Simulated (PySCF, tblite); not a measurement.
# C7H7N: Lewis adducts, NMR shifts, part 2 of 4

tblite 0.8.0 and PySCF 2.14.0. Atoms count from 0.

## Step 9: Single point (C7H8N−): wB97X-D3(BJ)/ma-def2-SVP

Geometry: PBE0-D3(BJ)/ma-def2-SVP.

What the job is given:

```
{"job": {"kind": "sp", "xc": "wB97X", "basis": "ma-def2-SVP", "d3": "d3bj", "grid": 2}, "charge": -1, "multiplicity": 1}
N      2.574586     1.093084     1.077529
C      2.124321    -0.184643     0.652356
C      0.683185    -0.168034     0.176261
C      0.327907     0.561908    -0.971234
C     -0.995948     0.662075    -1.386494
C     -2.021089     0.061757    -0.637391
C     -1.689877    -0.648629     0.514467
C     -0.350847    -0.771626     0.906013
H      1.921583     1.406961     1.805851
H      2.751920    -0.530576    -0.199939
H      1.129155     1.070275    -1.516845
H     -1.242587     1.217915    -2.297625
H     -3.065475     0.156425    -0.950841
H     -2.479067    -1.117194     1.113009
H     -0.089534    -1.344481     1.803239
H      2.184660    -1.039489     1.399221
```

Output:

```text
coarse grid: 13624 points
cycle   1  E = -326.0380034970  dE =  1.487e+00  |g| = 6.517e-01  |ddm| = 8.278e+00
cycle   2  E = -325.9545759667  dE =  8.343e-02  |g| = 9.119e-01  |ddm| = 2.929e+02
cycle   3  E = -326.1653817615  dE = -2.108e-01  |g| = 8.169e-02  |ddm| = 2.622e+02
cycle   4  E = -326.1673460654  dE = -1.964e-03  |g| = 3.619e-02  |ddm| = 3.293e+00
cycle   5  E = -326.1677776591  dE = -4.316e-04  |g| = 6.277e-03  |ddm| = 2.895e+00
cycle   6  E = -326.1678096693  dE = -3.201e-05  |g| = 2.433e-03  |ddm| = 1.321e+00
cycle   7  E = -326.1678157252  dE = -6.056e-06  |g| = 1.195e-03  |ddm| = 4.330e-01
final grid: 132424 points
cycle   8  E = -326.2008088623  dE = -1.735e-05  |g| = 2.350e-03  |ddm| = 2.836e-01
cycle   9  E = -326.2008099271  dE = -1.065e-06  |g| = 1.954e-03  |ddm| = 1.980e-01
cycle  10  E = -326.2008109057  dE = -9.786e-07  |g| = 3.546e-04  |ddm| = 4.606e-02
cycle  11  E = -326.2008109946  dE = -8.888e-08  |g| = 2.561e-04  |ddm| = 5.918e-02
cycle  12  E = -326.2008110370  dE = -4.241e-08  |g| = 6.690e-05  |ddm| = 3.018e-02
cycle  13  E = -326.2008110483  dE = -1.131e-08  |g| = 4.415e-05  |ddm| = 2.844e-02
cycle  14  E = -326.2008110505  dE = -2.141e-09  |g| = 1.092e-05  |ddm| = 1.110e-02
converged SCF energy = -326.2008110505
```

Run time: 8.8 s. Hardware: 1 thread of Intel Xeon 6975P-C, shared host.

## Step 10: Single point (C₇H₈N−): wB97X-D3(BJ)/ma-def2-SVP in dichloromethane

Geometry: PBE0-D3(BJ)/ma-def2-SVP.

Settings changed since step 9:

```diff
@@ -1,2 +1,2 @@
-{"job": {"kind": "sp", "xc": "wB97X", "basis": "ma-def2-SVP", "d3": "d3bj", "grid": 2}, "charge": -1, "multiplicity": 1}
+{"job": {"kind": "sp", "xc": "wB97X", "basis": "ma-def2-SVP", "d3": "d3bj", "grid": 2, "solvent": "dichloromethane"}, "charge": -1, "multiplicity": 1}
 N      2.574586     1.093084     1.077529
```

Output:

```text
final grid: 132424 points
cycle   1  E = -326.2949707578  dE = -5.605e-03  |g| = 5.785e-02  |ddm| = 1.753e+01
cycle   2  E = -326.2956023291  dE = -6.316e-04  |g| = 5.480e-02  |ddm| = 1.839e+00
cycle   3  E = -326.2963741965  dE = -7.719e-04  |g| = 9.241e-03  |ddm| = 8.548e-01
cycle   4  E = -326.2964727966  dE = -9.860e-05  |g| = 4.293e-03  |ddm| = 5.135e-01
cycle   5  E = -326.2964857534  dE = -1.296e-05  |g| = 1.257e-03  |ddm| = 1.196e-01
cycle   6  E = -326.2964875265  dE = -1.773e-06  |g| = 6.332e-04  |ddm| = 5.266e-02
cycle   7  E = -326.2964878977  dE = -3.712e-07  |g| = 1.819e-04  |ddm| = 2.512e-02
cycle   8  E = -326.2964879477  dE = -5.003e-08  |g| = 5.979e-05  |ddm| = 6.238e-03
cycle   9  E = -326.2964879542  dE = -6.496e-09  |g| = 2.201e-05  |ddm| = 4.554e-03
converged SCF energy = -326.2964879542
```

Run time: 8.8 s. Hardware: 1 thread of Intel Xeon 6975P-C, shared host; peak memory 1.1 GiB.

## Step 11: Single point (C₇H₇N): wB97X-D3(BJ)/ma-def2-SVP in dichloromethane

Geometry: PBE0-D3(BJ)/ma-def2-SVP.

What the job is given:

```
{"job": {"kind": "sp", "xc": "wB97X", "basis": "ma-def2-SVP", "d3": "d3bj", "grid": 2, "solvent": "dichloromethane"}, "charge": 0, "multiplicity": 1}
N      3.048354     0.496314     0.408042
C      2.057382    -0.253816     0.672287
C      0.647754    -0.126072     0.241691
C      0.197820     0.920297    -0.575934
C     -1.137830     0.997296    -0.954207
C     -2.046815     0.028607    -0.521077
C     -1.612078    -1.016704     0.292092
C     -0.272939    -1.090998     0.669443
H      2.776378     1.283709    -0.189703
H      2.256636    -1.130346     1.312382
H      0.897369     1.686021    -0.922735
H     -1.476202     1.817790    -1.591219
H     -3.096020     0.091394    -0.819426
H     -2.318573    -1.776788     0.633482
H      0.071621    -1.909959     1.307203
```

Output:

```text
final grid: 127056 points
cycle   1  E = -325.6252429284  dE = -1.044e-03  |g| = 2.419e-02  |ddm| = 1.343e+00
cycle   2  E = -325.6253500776  dE = -1.071e-04  |g| = 2.138e-02  |ddm| = 2.637e-01
cycle   3  E = -325.6254564672  dE = -1.064e-04  |g| = 4.784e-03  |ddm| = 8.286e-02
cycle   4  E = -325.6254701181  dE = -1.365e-05  |g| = 1.735e-03  |ddm| = 6.636e-02
cycle   5  E = -325.6254724122  dE = -2.294e-06  |g| = 4.471e-04  |ddm| = 2.592e-02
cycle   6  E = -325.6254725929  dE = -1.806e-07  |g| = 2.567e-04  |ddm| = 4.321e-03
cycle   7  E = -325.6254726321  dE = -3.923e-08  |g| = 6.801e-05  |ddm| = 1.799e-03
cycle   8  E = -325.6254726365  dE = -4.356e-09  |g| = 2.309e-05  |ddm| = 4.840e-04
converged SCF energy = -325.6254726365
```

Run time: 7.2 s. Hardware: 1 thread of Intel Xeon 6975P-C, shared host.

## Step 12: Optimising the geometry with GFN2-xTB

This step treats C₇H₇FN−, `N=Cc1ccccc1.[F-]`.

What the job is given:

```
{"job": {"kind": "relax", "xc": "GFN2-xTB", "basis": "xTB"}, "charge": -1, "multiplicity": 1}
N      3.064600     0.490200     0.402800
C      2.046700    -0.245200     0.649300
C      0.665200    -0.133700     0.244900
C      0.195300     0.934900    -0.596500
C     -1.141100     0.993500    -0.942900
C     -2.057800     0.026900    -0.529900
C     -1.611700    -1.010900     0.281100
C     -0.261500    -1.082000     0.674500
H      2.785400     1.276900    -0.190900
H      2.247300    -1.133000     1.317700
H      0.890500     1.682100    -0.929600
H     -1.484700     1.811100    -1.591300
H     -3.107200     0.093700    -0.802800
H     -2.311200    -1.778700     0.624600
H      0.064100    -1.893000     1.307700
F      2.328900    -1.010100    -0.407200
```

Output:

```text
step      E/eV     max force
  0    -713.66714   12.201
  1    -715.87243    4.200
  2    -716.71315    2.972
  3    -717.16962    4.490
  4    -717.35660    1.252
  5    -717.47190    0.988
  6    -717.53619    0.718
  7    -717.56021    0.338
  8    -717.57317    0.264
  9    -717.57890    0.223
 10    -717.58331    0.170
 11    -717.58732    0.140
 12    -717.59126    0.144
 13    -717.59409    0.109
 14    -717.59632    0.109
 15    -717.59849    0.112
 16    -717.60056    0.110
 17    -717.60198    0.098
 18    -717.60288    0.080
 19    -717.60360    0.062
 20    -717.60424    0.063
 21    -717.60468    0.064
 22    -717.60498    0.049
 23    -717.60522    0.037
 24    -717.60544    0.038
 25    -717.60562    0.034
 26    -717.60579    0.028
 27    -717.60600    0.041
 28    -717.60627    0.052
 29    -717.60649    0.039
 30    -717.60664    0.029
 31    -717.60676    0.029
 32    -717.60694    0.043
 33    -717.60725    0.059
 34    -717.60770    0.067
 35    -717.60825    0.066
 36    -717.60883    0.061
 37    -717.60945    0.081
 38    -717.61007    0.089
 39    -717.61068    0.067
 40    -717.61122    0.055
 41    -717.61173    0.059
 42    -717.61223    0.057
 43    -717.61264    0.051
 44    -717.61293    0.035
 45    -717.61315    0.035
 46    -717.61340    0.040
 47    -717.61369    0.053
 48    -717.61395    0.049
 49    -717.61412    0.030
 50    -717.61423    0.024
 51    -717.61433    0.023
 52    -717.61447    0.025
 53    -717.61459    0.021
 54    -717.61468    0.021
 55    -717.61474    0.019
 56    -717.61479    0.013
 57    -717.61483    0.013
 58    -717.61485    0.016
 59    -717.61487    0.015
 60    -717.61489    0.011
 61    -717.61490    0.008
```

Along the way: (not every step is listed)

```tsv
step	energy from step 0 (eV)	largest force (eV/Å)
0	0.0000	12.2007
1	-2.2053	4.1996
2	-3.0460	2.9721
3	-3.5025	4.4897
4	-3.6895	1.2524
5	-3.8048	0.9882
6	-3.8691	0.7181
7	-3.8931	0.3375
8	-3.9060	0.2638
12	-3.9241	0.1436
16	-3.9334	0.1104
20	-3.9371	0.0628
24	-3.9383	0.0381
28	-3.9391	0.0515
32	-3.9398	0.0434
36	-3.9417	0.0609
40	-3.9441	0.0546
44	-3.9458	0.0350
48	-3.9468	0.0490
52	-3.9473	0.0246
56	-3.9476	0.0130
57	-3.9477	0.0129
58	-3.9477	0.0160
59	-3.9477	0.0150
60	-3.9477	0.0110
61	-3.9478	0.0078
```

Distances of close pairs at the start and the end, largest changes first:

```tsv
bond	before (Å)	after (Å)	change (Å)
C1–F15	1.335	2.025	+0.690
C2–C3	1.439	1.396	-0.043
C1–H9	1.129	1.087	-0.042
C1–C2	1.444	1.475	+0.031
C6–C7	1.408	1.380	-0.028
C4–H11	1.099	1.084	-0.014
C6–H13	1.094	1.085	-0.009
C4–C5	1.395	1.386	-0.009
```

The end geometry stands in the next job.

## Step 13: Harmonic vibrations with GFN2-xTB

What the job is given:

```
{"job": {"kind": "ir", "xc": "GFN2-xTB", "basis": "xTB"}, "charge": -1, "multiplicity": 1}
N      2.956423     0.690712     0.688468
C      2.079265    -0.246612     0.645722
C      0.669054    -0.144159     0.225899
C      0.218754     0.865016    -0.627042
C     -1.109280     0.952261    -0.991507
C     -2.032267     0.041444    -0.502095
C     -1.602843    -0.965328     0.348842
C     -0.273737    -1.054233     0.709108
H      2.679673     1.512032     0.145552
H      2.307861    -1.115193     1.258523
H      0.930149     1.573914    -1.029651
H     -1.434910     1.737962    -1.664329
H     -3.075251     0.110298    -0.787322
H     -2.317389    -1.685208     0.732765
H      0.054723    -1.848994     1.365863
F      2.262695    -1.401277    -1.007541
```

Output:

```text
mode    cm-1     km/mol
  1      59.9      2.63
  2      91.6     19.30
  3     188.8     22.69
  4     232.9      4.82
  5     254.3     36.49
  6     360.7     54.16
  7     368.5      0.70
  8     435.8      0.91
  9     465.8     16.37
 10     581.8      5.18
 11     593.6      4.69
 12     646.7     14.01
 13     693.6     75.69
 14     756.4      5.98
 15     807.3      6.32
 16     863.1      0.67
 17     868.2      1.12
 18     915.1      0.21
 19     916.7      0.03
 20     981.4      2.14
 21    1044.9     16.15
 22    1082.8      3.59
 23    1118.7      1.90
 24    1183.8      0.77
 25    1189.6      3.93
 26    1199.5     56.42
 27    1225.0      1.95
 28    1290.5      9.06
 29    1340.2      7.02
 30    1378.7     38.48
 31    1440.1      7.96
 32    1474.1      4.68
 33    1571.5     55.51
 34    1590.0    237.99
 35    1599.6     59.45
 36    2981.1     86.66
 37    3012.7      7.44
 38    3016.6    118.51
 39    3036.6    215.89
 40    3055.0    138.48
 41    3057.9      6.81
 42    3262.7     96.50
ZPE 312.428  H(298)-E 336.967  G(298)-E 226.178 kJ/mol  S 371.59 J/(mol K)
```

Which atoms move in the most intense modes:

```tsv
cm⁻¹	km/mol	atoms
694	75.7	H8 32 %, N0 11 %, C1 10 %
1590	238.0	C1 39 %, N0 22 %, C6 11 %
1600	59.5	C4 18 %, C7 17 %, C3 15 %, C6 14 %
2981	86.7	H9 93 %
3017	118.5	H11 56 %, H13 32 %
3037	215.9	H12 60 %, H11 12 %, H13 10 %
3055	138.5	H10 56 %, H14 33 %
3263	96.5	H8 94 %
```

## Step 14: Geometry optimisation at PBE0-D3(BJ)/ma-def2-SVP

This step treats C₇H₇FN−, `N=Cc1ccccc1.[F-]`.

Settings changed since step 13:

```diff
@@ -1,2 +1,2 @@
-{"job": {"kind": "ir", "xc": "GFN2-xTB", "basis": "xTB"}, "charge": -1, "multiplicity": 1}
+{"job": {"xc": "PBE0", "basis": "ma-def2-SVP", "d3": "d3bj", "grid": 1, "kind": "geom"}, "charge": -1, "multiplicity": 1}
 N      2.956423     0.690712     0.688468
```

Output:

```text
step   0  E = -424.79423972  max force = 0.008431
step   1  E = -424.79629728  max force = 0.001613
step   2  E = -424.79639723  max force = 0.000931
step   3  E = -424.79644190  max force = 0.000653
step   4  E = -424.79644455  max force = 0.000134
optimisation converged
```

It took 51 s on 1 thread of Intel Xeon 6975P-C, shared host.

Step by step:

```tsv
step	energy from step 0 (eV)	largest force component (eV/Å)
0	0.0000	0.4335
1	-0.0560	0.0829
2	-0.0587	0.0479
3	-0.0599	0.0336
4	-0.0600	0.0069
```

Close pairs (by a distance rule), those that changed most:

```tsv
bond	before (Å)	after (Å)	change (Å)
C6–C7	1.380	1.393	+0.013
C3–C4	1.380	1.392	+0.012
C4–C5	1.386	1.397	+0.011
C7–H14	1.082	1.093	+0.011
C3–H10	1.082	1.093	+0.011
C1–C2	1.475	1.485	+0.010
C5–H12	1.083	1.094	+0.010
C4–H11	1.084	1.095	+0.010
```

The final coordinates are the input of the step that follows.

```tsv
at the end point	value
point group (found at 0.08 Å tolerance)	C1
rotational constants (GHz, main isotopes)	2.928, 1.143, 1.046
```

## Step 15: Single point (C₇H₇FN−): wB97X-D3(BJ)/ma-def2-SVP

Geometry: PBE0-D3(BJ)/ma-def2-SVP.

What the job is given:

```
{"job": {"kind": "sp", "xc": "wB97X", "basis": "ma-def2-SVP", "d3": "d3bj", "grid": 2}, "charge": -1, "multiplicity": 1}
N      2.938604     0.754868     0.725875
C      2.108855    -0.224065     0.656433
C      0.696996    -0.150647     0.200890
C      0.241662     0.852153    -0.666520
C     -1.102737     0.946566    -1.014482
C     -2.035587     0.048528    -0.488940
C     -1.596672    -0.949508     0.383561
C     -0.248931    -1.043600     0.722778
H      2.556466     1.570906     0.238155
H      2.360584    -1.146881     1.193220
H      0.966027     1.543966    -1.104616
H     -1.428536     1.726274    -1.710084
H     -3.092085     0.122252    -0.762566
H     -2.312839    -1.664874     0.799802
H      0.096434    -1.839305     1.388464
F      2.231177    -1.512280    -1.040105
```

Output:

```text
coarse grid: 14096 points
cycle   1  E = -425.1916785718  dE =  1.482e+00  |g| = 8.762e-01  |ddm| = 8.802e+00
cycle   2  E = -424.9198168884  dE =  2.719e-01  |g| = 1.591e+00  |ddm| = 5.731e+01
cycle   3  E = -425.3660141991  dE = -4.462e-01  |g| = 1.753e-01  |ddm| = 5.125e+01
cycle   4  E = -425.3712855292  dE = -5.271e-03  |g| = 9.579e-02  |ddm| = 1.087e+00
cycle   5  E = -425.3732992329  dE = -2.014e-03  |g| = 1.680e-02  |ddm| = 7.087e-01
cycle   6  E = -425.3733903291  dE = -9.110e-05  |g| = 6.726e-03  |ddm| = 1.844e-01
cycle   7  E = -425.3734088402  dE = -1.851e-05  |g| = 1.982e-03  |ddm| = 1.118e-01
cycle   8  E = -425.3734108791  dE = -2.039e-06  |g| = 9.668e-04  |ddm| = 2.817e-02
final grid: 138656 points
cycle   9  E = -425.4211597069  dE = -1.835e-05  |g| = 5.582e-03  |ddm| = 1.573e-01
cycle  10  E = -425.4211570979  dE =  2.609e-06  |g| = 7.119e-03  |ddm| = 7.126e-02
cycle  11  E = -425.4211652672  dE = -8.169e-06  |g| = 5.670e-04  |ddm| = 4.064e-02
cycle  12  E = -425.4211653398  dE = -7.261e-08  |g| = 1.773e-04  |ddm| = 3.284e-03
cycle  13  E = -425.4211653526  dE = -1.279e-08  |g| = 1.033e-04  |ddm| = 2.149e-03
cycle  14  E = -425.4211653558  dE = -3.155e-09  |g| = 2.183e-05  |ddm| = 6.116e-04
converged SCF energy = -425.4211653558
```

It took 9.9 s on 1 thread of Intel Xeon 6975P-C, shared host.

## Step 16: Single point (C₇H₇FN−): wB97X-D3(BJ)/ma-def2-SVP in dichloromethane

Geometry: PBE0-D3(BJ)/ma-def2-SVP.

Settings changed since step 15:

```diff
@@ -1,2 +1,2 @@
-{"job": {"kind": "sp", "xc": "wB97X", "basis": "ma-def2-SVP", "d3": "d3bj", "grid": 2}, "charge": -1, "multiplicity": 1}
+{"job": {"kind": "sp", "xc": "wB97X", "basis": "ma-def2-SVP", "d3": "d3bj", "grid": 2, "solvent": "dichloromethane"}, "charge": -1, "multiplicity": 1}
 N      2.938604     0.754868     0.725875
```

Output:

```text
final grid: 138656 points
cycle   1  E = -425.5215683284  dE = -5.369e-03  |g| = 5.581e-02  |ddm| = 4.834e+00
cycle   2  E = -425.5221140500  dE = -5.457e-04  |g| = 5.104e-02  |ddm| = 6.906e-01
cycle   3  E = -425.5226633451  dE = -5.493e-04  |g| = 1.223e-02  |ddm| = 1.989e-01
cycle   4  E = -425.5227244223  dE = -6.108e-05  |g| = 5.486e-03  |ddm| = 1.267e-01
cycle   5  E = -425.5227415241  dE = -1.710e-05  |g| = 1.406e-03  |ddm| = 7.395e-02
cycle   6  E = -425.5227427771  dE = -1.253e-06  |g| = 5.148e-04  |ddm| = 1.665e-02
cycle   7  E = -425.5227429889  dE = -2.118e-07  |g| = 1.527e-04  |ddm| = 9.340e-03
cycle   8  E = -425.5227430112  dE = -2.231e-08  |g| = 4.877e-05  |ddm| = 2.056e-03
cycle   9  E = -425.5227430139  dE = -2.611e-09  |g| = 2.753e-05  |ddm| = 5.083e-04
converged SCF energy = -425.5227430139
```

Wall time 10 s (1 thread of Intel Xeon 6975P-C, shared host); peak memory 1.2 GiB.

## Step 17: Lewis adducts: wB97X-D3(BJ)/ma-def2-SVP

This step combines the energies above: geometries from PBE0-D3(BJ)/ma-def2-SVP, zero-point and thermal terms from GFN2-xTB.

What the job is given:

```
{"job": {"kind": "la", "atoms": [1], "partners": ["H-", "F-"], "geom": {"xc": "PBE0", "basis": "ma-def2-SVP", "d3": "d3bj", "grid": 1}, "level": {"xc": "wB97X", "basis": "ma-def2-SVP", "d3": "d3bj", "solvents": ["dichloromethane"]}}, "charge": 0, "multiplicity": 1}
N      3.048354     0.496314     0.408042
C      2.057382    -0.253816     0.672287
C      0.647754    -0.126072     0.241691
C      0.197820     0.920297    -0.575934
C     -1.137830     0.997296    -0.954207
C     -2.046815     0.028607    -0.521077
C     -1.612078    -1.016704     0.292092
C     -0.272939    -1.090998     0.669443
H      2.776378     1.283709    -0.189703
H      2.256636    -1.130346     1.312382
H      0.897369     1.686021    -0.922735
H     -1.476202     1.817790    -1.591219
H     -3.096020     0.091394    -0.819426
H     -2.318573    -1.776788     0.633482
H      0.071621    -1.909959     1.307203
```

Output (the driver's rows laid out field by field):

```text
Lewis adducts, wB97X-D3(BJ)/ma-def2-SVP // PBE0-D3(BJ)/ma-def2-SVP

row 1
  formula                 C7H8N
  charge                  -1
  multiplicity            1
  smiles                  [NH-]Cc1ccccc1
  kept                    yes
  pieces                  1
  point_group             C1
  partner                 H-
  start_atom              1
  bound_to                1 C 1.137
  nearest                 1 C 1.137
  parent_bonds_kept       yes
  electronic              119.56
  enthalpy                106.54
  free_energy             75.59
  solution                dichloromethane 38.86
  partner_charge          0.013

row 2
  formula                 C7H7FN
  charge                  -1
  multiplicity            1
  smiles                  N=Cc1ccccc1.[F-]
  kept                    no
  pieces                  2
  point_group             C1
  partner                 F-
  start_atom              1
  nearest                 1 C 2.134
  parent_bonds_kept       yes
  electronic              55.5
  enthalpy                55.88
  free_energy             21.49
  solution                dichloromethane -38.4
  partner_charge          -0.829
```

Run time: 3.3 min. Hardware: 1 thread of Intel Xeon 6975P-C, shared host.

Some single points behind these values are not shown above.

Energy given off on binding (kJ/mol, gas phase, 298 K for the thermal columns):

```tsv
partner	nearest atom	electronic	enthalpy	free energy
H-	C1, 1.14 Å	119.6	106.5	75.6
F-	C1, 2.13 Å	55.5	55.9	21.5
```

Enthalpies in a continuum (kJ/mol, same sign): dichloromethane: H- 38.9, F- -38.4.

[end of part 2 of 4]
